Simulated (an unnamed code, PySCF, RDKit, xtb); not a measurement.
# CH8N3NbO: ranking a sample of isomers

Which of a sample of isomers of CH8N3NbO is the most stable in the gas at 298.15 K, and what are its properties? The sample is small against all isomers, and the most stable one of this formula need not be in it. One structure proposed beforehand is put among the starts (marked given), to see whether the search confirms or beats it.

The funnel: GFN2-xTB relaxations, single points with a density functional, relaxations at PBE0-D4/def2-SVP, harmonic vibrations (at GFN2-xTB), and a last energy at a higher level. All values are calculated.

1 further run of the same task is left out (set aside as unsound or not needed).

**1. Candidates**

Isomers were drawn by moving bonds and hydrogen atoms under normal valences; this is a sample, not all of them. O–O, O–halogen and N–halogen bonds and N–N–N chains are not drawn. That gives 1 candidate.

| label | SMILES | spin |
| --- | --- | --- |
| c857 | C[O][Nb](=[NH])([NH2])[NH2] | singlet |

Candidates are built by distance geometry, with a force field where one applies, in up to four conformers (letters a to d). 6 more come from a given structure, shaken or with two atoms exchanged.

**2. Cheap relaxation of all starts**

All 9 starts are relaxed the same way. One of them, c883 (given structure shaken), in full:

start.xyz

```xyz
14
c883
C     -0.459909    -0.869911     2.557680
N      1.569733     1.979065    -0.701598
N     -1.666177     0.589974    -1.415217
N      1.565334    -1.296086    -1.034490
Nb     0.300281     0.573825    -0.240714
O     -0.270049     0.835278     1.060645
H      0.063208    -1.595976     1.597966
H     -1.605456    -0.255722     2.203393
H     -0.642910    -0.048644     3.782078
H      1.900337     1.658503    -1.490114
H     -1.089910     0.311908    -2.428505
H     -1.736958    -0.151189    -0.689418
H      0.423894    -2.153169    -0.984921
H      1.820171    -0.664968    -2.070416
```

Launch:

```console
$ xtb start.xyz --gfn 2 --opt
```

Log (excerpt; [...] marks lines left out):

```text
* xtb version 6.7.1
[...]
          :  # basis functions                  38          :
[...]
          :  # electrons                        38          :
[...]
          :  Hamiltonian                  GFN2-xTB          :
[...]
          :  net charge                          0          :
          :  unpaired electrons                  0          :
[...]
   *** convergence criteria satisfied after 67 iterations ***
[...]
   *** GEOMETRY OPTIMIZATION CONVERGED AFTER 45 ITERATIONS ***
[...]
   *** convergence criteria satisfied after 3 iterations ***
[...]
         ::                     SUMMARY                     ::
         :::::::::::::::::::::::::::::::::::::::::::::::::::::
         :: total energy             -20.880347918910 Eh    ::
         :: gradient norm              0.000458976314 Eh/a0 ::
         :: HOMO-LUMO gap              3.400110652667 eV    ::
         ::.................................................::
         :: SCC energy               -21.075363189518 Eh    ::
         :: -> isotropic ES            0.069170953139 Eh    ::
         :: -> anisotropic ES          0.006488233117 Eh    ::
         :: -> anisotropic XC         -0.002195297325 Eh    ::
         :: -> dispersion             -0.008330877043 Eh    ::
         :: repulsion energy           0.195015270608 Eh    ::
         :: add. restraining           0.000000000000 Eh    ::
         :: total charge               0.000000000000 e     ::
         :::::::::::::::::::::::::::::::::::::::::::::::::::::
[...]
        19        2.0000           -0.3653629              -9.9420 (HOMO)
        20                         -0.2404111              -6.5419 (LUMO)
[...]
          | TOTAL ENERGY              -20.880347918910 Eh   |
          | GRADIENT NORM               0.000458976314 Eh/α |
          | HOMO-LUMO GAP               3.400110652667 eV   |
           -------------------------------------------------
[...]
```

**3. The minima found**

8 of the 9 relaxations converged; the search merged 5 into others by its test of bonds and energy. 3 distinct structures remain:

| label | start | SMILES after | spin | energy (kcal/mol) | note |
| --- | --- | --- | --- | --- | --- |
| c883 | altered | [CH3][O][Nb]([NH])([NH2])[NH2] ‡ | singlet | 0.0 |  |
| c203 | altered | [CH3][N][Nb]([NH])[NH2].[OH2] ‡ | singlet | 27.3 | loosely bound |
| c284 | altered | [CH3][Nb]([NH])([NH2])[O][NH2] ‡ | singlet | 38.5 |  |

‡ marks the bonded skeleton alone, with all bonds drawn single: no Lewis structure was assigned that passes a check against the bond lengths.

**4. Second filter: single points**

A choice of the minima (the low ones first, few conformers of a pattern, up to a cap) and the lowest that fell apart get a single point at r2SCAN-D4/def2-SVP on the tight-binding geometry, and one at HF/STO-3G for comparison. Some singlets are also tried as triplets at the same geometry (label ending in t). Labels ending in rt stand at geometries of the second relaxation in the next step. The first, c883:

input.yaml

```yaml
crystal:
  periodic: [false, false, false]
  atoms:
    - {symbol: C, position_ang: [-0.533570, -0.397517, 2.538201]}
    - {symbol: "N", position_ang: [1.224061, 1.574907, -0.865456]}
    - {symbol: N, position_ang: [-1.334324, 0.467550, -1.671144]}
    - {symbol: "N", position_ang: [1.311247, -1.291525, -1.313668]}
    - {symbol: Nb, position_ang: [0.230304, 0.156987, -0.482115]}
    - {symbol: O, position_ang: [-0.289643, -0.290331, 1.191951]}
    - {symbol: H, position_ang: [-0.237266, -1.392568, 2.902450]}
    - {symbol: H, position_ang: [-1.605230, -0.259235, 2.745272]}
    - {symbol: H, position_ang: [0.030870, 0.362167, 3.100093]}
    - {symbol: H, position_ang: [1.794525, 2.420150, -0.885925]}
    - {symbol: H, position_ang: [-1.478420, 1.188354, -2.374323]}
    - {symbol: H, position_ang: [-2.166549, -0.122888, -1.645204]}
    - {symbol: H, position_ang: [1.070010, -2.278452, -1.216644]}
    - {symbol: H, position_ang: [2.155575, -1.224712, -1.877120]}
basis:
  gaussian: {orbitals: def2-SVP}
hamiltonian: {xc: {name: r2SCAN}, dispersion: d4}
scf: {lower_state_search: "off"}
output: {orbitals: {seedname: orbitals}}
```

Launch:

```console
$ dft run input.yaml --threads 2 --pin off --max-ram 6090MiB --events-out events.jsonl --progress --plain --runs-dir runs
```

Log (excerpt; [...] marks lines left out):

```text
Warning: RAYON_NUM_THREADS=2 ignored (pool sized by the plan → 2); use --threads N
Functional definition: r2SCAN
  name "r2SCAN"
[...]
1558 factors; their error is unknown
[...]
mean field -9229.37527134 eV, -339.1732853264 hartree, gradient 4.5e-6 eV, S^2 0.000000; 0 other end points of the search recorded, 0 dependent functions left out
reference -9229.37530089 eV, -339.1732864123 hartree; 28, 28 occupied and 113, 113 virtual orbitals, 1558 factors
Total energy: -9229.45838162 eV, -339.1763395731 hartree
Checks for a lower state left out: stability, starts, cluster_reference, orbital_swaps, neighbouring_geometries, increment
```

It took 4.2 s on 2 threads of Arm Neoverse V1, shared host; peak memory 0.18 GiB.

Relative energies in kcal/mol, each column from its lowest structure that stays in one piece:

| label | SMILES | spin | GFN2-xTB | HF/STO-3G | r2SCAN-D4/def2-SVP |
| --- | --- | --- | --- | --- | --- |
| c883 | [CH3][O][Nb]([NH])([NH2])[NH2] ‡ | singlet | 0.0 | 0.0 | 0.0 |
| c203 | [CH3][N][Nb]([NH])[NH2].[OH2] ‡ | singlet | 27.3 | 84.1 | 42.6 |
| c284 | [CH3][Nb]([NH])([NH2])[O][NH2] ‡ | singlet | 38.5 | 52.9 | 62.2 |
| c857art | [CH3][O][Nb]([NH])([NH2])[NH2] ‡ | triplet | – | – | 100.9 |
| c203t | [CH3][N][Nb]([NH])[NH2].[OH2] ‡ | triplet | – | – | 109.3 |

‡ marks the bonded skeleton alone, with all bonds drawn single: no Lewis structure was assigned that passes a check against the bond lengths.

**5. A second relaxation of flagged starts**

The search flagged some starts as rearranged, broken or without a Lewis structure after GFN2-xTB; these are relaxed at r2SCAN-D4/def2-SVP instead (label ending in r). For c857ar the bonds had in fact survived in a start of the same pattern, so nothing was lost. The first, c857ar:

input.yaml

```yaml
crystal:
  periodic: [false, false, false]
  atoms:
    - {symbol: C, position_ang: [-0.505600, -0.330600, 2.135500]}
    - {symbol: "N", position_ang: [1.395900, 2.076100, -1.026300]}
    - {symbol: "N", position_ang: [-1.590400, 0.551700, -1.115100]}
    - {symbol: "N", position_ang: [1.361200, -1.194500, -0.841300]}
    - {symbol: Nb, position_ang: [0.337600, 0.583200, -0.320300]}
    - {symbol: O, position_ang: [0.291700, 0.739300, 1.715400]}
    - {symbol: H, position_ang: [-0.179500, -1.245700, 1.699200]}
    - {symbol: H, position_ang: [-1.547000, -0.057700, 1.767900]}
    - {symbol: H, position_ang: [-0.543400, -0.335300, 3.273000]}
    - {symbol: H, position_ang: [2.180900, 1.911400, -1.548100]}
    - {symbol: H, position_ang: [-1.510100, 0.690300, -2.108300]}
    - {symbol: H, position_ang: [-1.943200, -0.398600, -0.933200]}
    - {symbol: H, position_ang: [0.588200, -1.936100, -0.858100]}
    - {symbol: H, position_ang: [1.650800, -1.082800, -1.811400]}
basis:
  gaussian:
    orbitals: def2-SVP
hamiltonian:
  xc: {name: r2SCAN}
  dispersion: d4
scf:
  lower_state_search: off
relax:
  f_tol: 0.01
output: {orbitals: {seedname: orbitals}}
```

Launch:

```console
$ dft run input.yaml --threads 2 --pin off --max-ram 6090MiB --events-out events.jsonl --progress --plain --runs-dir runs
```

Log (excerpt; [...] marks lines left out):

```text
Warning: RAYON_NUM_THREADS=2 ignored (pool sized by the plan → 2); use --threads N
[...]
Functional definition: r2SCAN
  name "r2SCAN"
[...]
1558 factors; their error is unknown
[...]
mean field -9227.11532144 eV, -339.0902336995 hartree, gradient 1.4e-6 eV, S^2 0.000000; 0 other end points of the search recorded, 0 dependent functions left out
[...]
reference -9227.11534940 eV, -339.0902347270 hartree; 28, 28 occupied and 113, 113 virtual orbitals, 1558 factors
[...]
Atom 10 at    -1.498257     1.317386    -2.364330 Å, force     0.001096     0.000024     0.000496 eV/Å
Atom 11 at    -2.135387    -0.151926    -1.932697 Å, force     0.000765    -0.000168     0.000008 eV/Å
Atom 12 at     1.010801    -2.344135    -1.367011 Å, force     0.000350    -0.000157    -0.000556 eV/Å
Atom 13 at     2.249844    -1.296126    -1.711340 Å, force    -0.000093    -0.000990    -0.000324 eV/Å
Dipole moment:    -0.102334    -0.134973     0.013950 e Å
Checks for a lower state left out: stability, starts, cluster_reference, orbital_swaps, neighbouring_geometries, increment
```

Wall time 4.3 min (2 threads of Arm Neoverse V1, shared host); peak memory 0.19 GiB.

Energies at r2SCAN-D4/def2-SVP after that relaxation, from the lowest structure of the screen (which was not relaxed at this level):

| label | SMILES | spin | energy (kcal/mol) |
| --- | --- | --- | --- |
| c857ar | [CH3][O][Nb]([NH])([NH2])[NH2] ‡ | singlet | -6.5 |

‡ marks the bonded skeleton alone, with all bonds drawn single: no Lewis structure was assigned that passes a check against the bond lengths.

**6. Refinement at PBE0-D4/def2-SVP**

3 candidates are relaxed at PBE0-D4/def2-SVP (chosen among the lowest in one piece). The first, c857ar:

input.yaml

```yaml
crystal:
  periodic: [false, false, false]
  atoms:
    - {symbol: C, position_ang: [-0.556929, -0.137626, 2.505705]}
    - {symbol: "N", position_ang: [1.211406, 1.552247, -0.675779]}
    - {symbol: "N", position_ang: [-1.367755, 0.500118, -1.773356]}
    - {symbol: "N", position_ang: [1.322721, -1.375594, -1.301093]}
    - {symbol: Nb, position_ang: [0.196653, 0.112290, -0.601537]}
    - {symbol: O, position_ang: [-0.435623, -0.355160, 1.134840]}
    - {symbol: H, position_ang: [-0.377971, -1.076524, 3.060662]}
    - {symbol: H, position_ang: [-1.573885, 0.217161, 2.754922]}
    - {symbol: H, position_ang: [0.167407, 0.616643, 2.864282]}
    - {symbol: H, position_ang: [1.774075, 2.391946, -0.564370]}
    - {symbol: H, position_ang: [-1.498257, 1.317386, -2.364330]}
    - {symbol: H, position_ang: [-2.135387, -0.151926, -1.932697]}
    - {symbol: H, position_ang: [1.010801, -2.344135, -1.367011]}
    - {symbol: H, position_ang: [2.249844, -1.296126, -1.711340]}
basis:
  gaussian: {orbitals: def2-SVP}
magnetization: {spin_polarized: false, initial_magnetization: 0}
hamiltonian: {xc: {name: PBE0}, dispersion: d4}
scf: {lower_state_search: "off"}
relax: {f_tol: 0.006}
```

Launch:

```console
$ dft run input.yaml --threads 2 --pin off --max-ram 6090MiB --events-out events.jsonl --progress --plain --runs-dir runs
```

Log (excerpt; [...] marks lines left out):

```text
Warning: RAYON_NUM_THREADS=2 ignored (pool sized by the plan → 2); use --threads N
[...]
Functional definition: PBE0
  name "PBE0"
[...]
1578 factors; integrals over basis functions are off by at most 4.0e-4 eV
[...]
mean field -9223.77685372 eV, -338.9675472737 hartree, gradient 2.0e-6 eV, S^2 0.000000; 0 other end points of the search recorded, 0 dependent functions left out
[...]
Atom 10 at    -1.463672     1.338120    -2.369719 Å, force    -0.000367    -0.000157     0.000136 eV/Å
Atom 11 at    -2.129572    -0.116894    -1.933906 Å, force    -0.000183     0.000252     0.000109 eV/Å
Atom 12 at     0.968961    -2.344184    -1.363408 Å, force     0.000254     0.000090    -0.000019 eV/Å
Atom 13 at     2.227947    -1.315648    -1.691384 Å, force    -0.000578    -0.000258    -0.000035 eV/Å
Dipole moment:    -0.092222    -0.127366     0.004203 e Å
Checks for a lower state left out: stability, starts, cluster_reference, orbital_swaps, neighbouring_geometries, increment
```

It took 86 s on 2 threads of Arm Neoverse V1, shared host; peak memory 0.35 GiB.

Energy change by step (eV): 0.0000, -0.0086, -0.0092, -0.0093, -0.0094, -0.0094, -0.0095, -0.0095, -0.0096, -0.0097, -0.0097, -0.0097, -0.0098, -0.0098, -0.0098, -0.0098, -0.0099, -0.0099.

After the run. Bond lengths: N2–Nb5 1.750 Å, N3–Nb5 1.985 Å, N4–Nb5 1.985 Å, C1–O6 1.385 Å, Nb5–O6 1.898 Å, C1–H7 1.105 Å, C1–H8 1.105 Å, C1–H9 1.105 Å, N2–H10 1.015 Å, N3–H11 1.015 Å, N3–H12 1.018 Å, N4–H13 1.018 Å, N4–H14 1.015 Å. Some angles: N2–Nb5–N3 105.5°, N2–Nb5–N4 105.5°, N2–Nb5–O6 115.0°, N3–Nb5–N4 112.4°, N3–Nb5–O6 109.2°, N4–Nb5–O6 109.2°, C1–O6–Nb5 153.6°, Nb5–N2–H10 171.5°, Nb5–N3–H11 126.6°, Nb5–N3–H12 123.8°.

**7. Ranking at PBE0-D4/def2-SVP**

In the column r2SCAN-D4/def2-SVP, labels ending in r are relaxed at that level and the others are single points on GFN2-xTB geometries, so part of their difference is relaxation.

| label | spin | r2SCAN-D4/def2-SVP (kcal/mol) | PBE0-D4/def2-SVP, relaxed (kcal/mol) | time | note |
| --- | --- | --- | --- | --- | --- |
| c857ar | singlet | -6.5 | 0.0 | 86 s |  |
| c883 | singlet | 0.0 | 0.0 | 77 s | same minimum as c857ar |
| c203 | singlet | 42.6 | 38.0 | 2.8 min | rearranged to [CH3][N][Nb]([NH])([NH2])[OH2] ‡ |

‡ marks the bonded skeleton alone, with all bonds drawn single: no Lewis structure was assigned that passes a check against the bond lengths.

c857ar: Bond lengths: N2–Nb5 1.750 Å, N3–Nb5 1.985 Å, N4–Nb5 1.985 Å, C1–O6 1.385 Å, Nb5–O6 1.898 Å, C1–H7 1.105 Å, C1–H8 1.105 Å, C1–H9 1.105 Å, N2–H10 1.015 Å, N3–H11 1.015 Å, N3–H12 1.018 Å, N4–H13 1.018 Å, N4–H14 1.015 Å. Some angles: N2–Nb5–N3 105.5°, N2–Nb5–N4 105.5°, N2–Nb5–O6 115.0°, N3–Nb5–N4 112.4°, N3–Nb5–O6 109.2°, N4–Nb5–O6 109.2°, C1–O6–Nb5 153.6°, Nb5–N2–H10 171.5°, Nb5–N3–H11 126.6°, Nb5–N3–H12 123.8°.

c883: Bond lengths: N2–Nb5 1.750 Å, N3–Nb5 1.985 Å, N4–Nb5 1.985 Å, C1–O6 1.385 Å, Nb5–O6 1.898 Å, C1–H7 1.105 Å, C1–H8 1.105 Å, C1–H9 1.105 Å, N2–H10 1.015 Å, N3–H11 1.015 Å, N3–H12 1.018 Å, N4–H13 1.018 Å, N4–H14 1.015 Å. Some angles: N2–Nb5–N3 105.5°, N2–Nb5–N4 105.5°, N2–Nb5–O6 115.0°, N3–Nb5–N4 112.3°, N3–Nb5–O6 109.2°, N4–Nb5–O6 109.2°, C1–O6–Nb5 153.7°, Nb5–N2–H10 171.4°, Nb5–N3–H11 126.6°, Nb5–N3–H12 123.8°.

c203: Bond lengths: C1–N3 1.418 Å, N2–Nb5 1.791 Å, N3–Nb5 1.789 Å, N4–Nb5 2.007 Å, Nb5–O6 2.246 Å, C1–H7 1.108 Å, C1–H8 1.108 Å, C1–H9 1.107 Å, N2–H10 1.017 Å, O6–H11 0.966 Å, O6–H12 0.966 Å, N4–H13 1.017 Å, N4–H14 1.017 Å. Some angles: C1–N3–Nb5 161.6°, N2–Nb5–N3 113.9°, N2–Nb5–N4 111.2°, N2–Nb5–O6 101.5°, N3–Nb5–N4 110.3°, N3–Nb5–O6 101.4°, N4–Nb5–O6 118.0°, N3–C1–H7 111.6°, N3–C1–H8 112.9°, N3–C1–H9 111.6°.

**8. Harmonic analysis of the finalists**

The lowest few go on as finalists. In this search the thermal terms come from GFN2-xTB at its own nearest minimum. The first, c857ar:

start.xyz

```xyz
14
c857ar
C     -0.556108    -0.136288     2.497911
N      1.222061     1.526878    -0.672041
N     -1.351291     0.520184    -1.779600
N      1.296997    -1.383530    -1.293107
Nb     0.192696     0.113208    -0.600894
O     -0.443530    -0.329614     1.131349
H     -0.195305    -1.024144     3.047527
H     -1.610484     0.031509     2.781994
H      0.030645     0.735830     2.838167
H      1.797757     2.355273    -0.563991
H     -1.463672     1.338120    -2.369719
H     -2.129572    -0.116894    -1.933906
H      0.968961    -2.344184    -1.363408
H      2.227947    -1.315648    -1.691384
```

Launch:

```console
$ xtb start.xyz --gfn 2 --ohess tight
```

Log (excerpt; [...] marks lines left out):

```text
[...]
         ::                     SUMMARY                     ::
         :::::::::::::::::::::::::::::::::::::::::::::::::::::
         :: total energy             -20.880350150022 Eh    ::
         :: gradient norm              0.000498531455 Eh/a0 ::
         :: HOMO-LUMO gap              3.403185915645 eV    ::
         ::.................................................::
         :: SCC energy               -21.075317301089 Eh    ::
         :: -> isotropic ES            0.069177917883 Eh    ::
         :: -> anisotropic ES          0.006486049259 Eh    ::
         :: -> anisotropic XC         -0.002192864033 Eh    ::
         :: -> dispersion             -0.008330913703 Eh    ::
         :: repulsion energy           0.194967151067 Eh    ::
         :: add. restraining           0.000000000000 Eh    ::
         :: total charge              -0.000000000000 e     ::
         :::::::::::::::::::::::::::::::::::::::::::::::::::::
[...]
          | TOTAL ENERGY              -20.880350150184 Eh   |
          | TOTAL ENTHALPY            -20.769505522127 Eh   |
          | TOTAL FREE ENERGY         -20.818181271133 Eh   |
          | GRADIENT NORM               0.000498930163 Eh/α |
[...]
```

**9. Thermal terms of the finalists**

As xtb prints them, at 298.15 K, with its own treatment of low modes:

| label | SMILES | spin | lowest mode (cm⁻¹) | zero-point (kcal/mol) | G − E (kcal/mol) |
| --- | --- | --- | --- | --- | --- |
| c857ar | [CH3][O][Nb]([NH])([NH2])[NH2] ‡ | singlet | 19i | 61.9 | 39.0 |
| c203 | [CH3][N][Nb]([NH])([NH2])[OH2] ‡ | singlet | 7i | 61.3 | 37.2 |

‡ marks the bonded skeleton alone, with all bonds drawn single: no Lewis structure was assigned that passes a check against the bond lengths.

c857ar, c203 keep an imaginary mode, a small one that points to a nearly free motion; the harmonic terms are rough for it.

**10. Last filter: a higher level**

Each finalist gets a single point at CCSD(T)/def2-SVP + MP2/def2-TZVPP - MP2/def2-SVP.

c857ar, CCSD(T)/def2-SVP:

input.yaml

```yaml
crystal:
  periodic: [false, false, false]
  atoms:
    - symbol: C
      position_ang: [-0.556108, -0.136288, 2.497911]
    - symbol: N
      position_ang: [1.222061, 1.526878, -0.672041]
    - symbol: N
      position_ang: [-1.351291, 0.520184, -1.779600]
    - symbol: N
      position_ang: [1.296997, -1.383530, -1.293107]
    - symbol: Nb
      position_ang: [0.192696, 0.113208, -0.600894]
    - symbol: O
      position_ang: [-0.443530, -0.329614, 1.131349]
    - symbol: H
      position_ang: [-0.195305, -1.024144, 3.047527]
    - symbol: H
      position_ang: [-1.610484, 0.031509, 2.781994]
    - symbol: H
      position_ang: [0.030645, 0.735830, 2.838167]
    - symbol: H
      position_ang: [1.797757, 2.355273, -0.563991]
    - symbol: H
      position_ang: [-1.463672, 1.338120, -2.369719]
    - symbol: H
      position_ang: [-2.129572, -0.116894, -1.933906]
    - symbol: H
      position_ang: [0.968961, -2.344184, -1.363408]
    - symbol: H
      position_ang: [2.227947, -1.315648, -1.691384]
basis:
  gaussian: {orbitals: def2-SVP}
correlation: {method: ccsd_t, frozen_orbitals: {H: 0, "N": 1, C: 1, O: 1, Nb: 0}}
```

Launch:

```console
$ dft run input.yaml --threads 2 --pin off --max-ram 6090MiB --events-out events.jsonl --progress --plain --runs-dir runs
```

Log (excerpt; [...] marks lines left out):

```text
Warning: RAYON_NUM_THREADS=2 ignored (pool sized by the plan → 2); use --threads N
Functional definition: HF
  name "HF"
[...]
1448 factors; integrals over basis functions are off by at most 1.3e-3 eV
[...]
mean field -9170.00784304 eV, -336.9915725773 hartree, gradient 2.4e-6 eV, S^2 0.000000; 0 other end points of the search recorded, 0 dependent functions left out
5 core orbitals not correlated: weight in the atoms' cores, before any rotation towards them, 1.000 or more for the frozen orbitals, at most 0.000 for the correlated occupied ones
reference -9170.00784304 eV, -336.9915725773 hartree; 23, 23 occupied and 113, 113 virtual orbitals, 1448 factors
second order -32.44989662 eV of doubles, -0.00000000 eV of singles
cycle   1  -31.31115426 eV  change     1.1e0 eV  update   2.3e-1
[...]
cycle  12  -32.80322228 eV  change    7.8e-6 eV  update   1.1e-5
perturbative correction -1.35227533 eV, -0.0496952018 hartree
Total energy: -9204.16334066 eV, -338.2467639631 hartree
```

Wall time 93 s (2 threads of Arm Neoverse V1, shared host); peak memory 1.4 GiB.

(Part 1 of 2 ends here.)
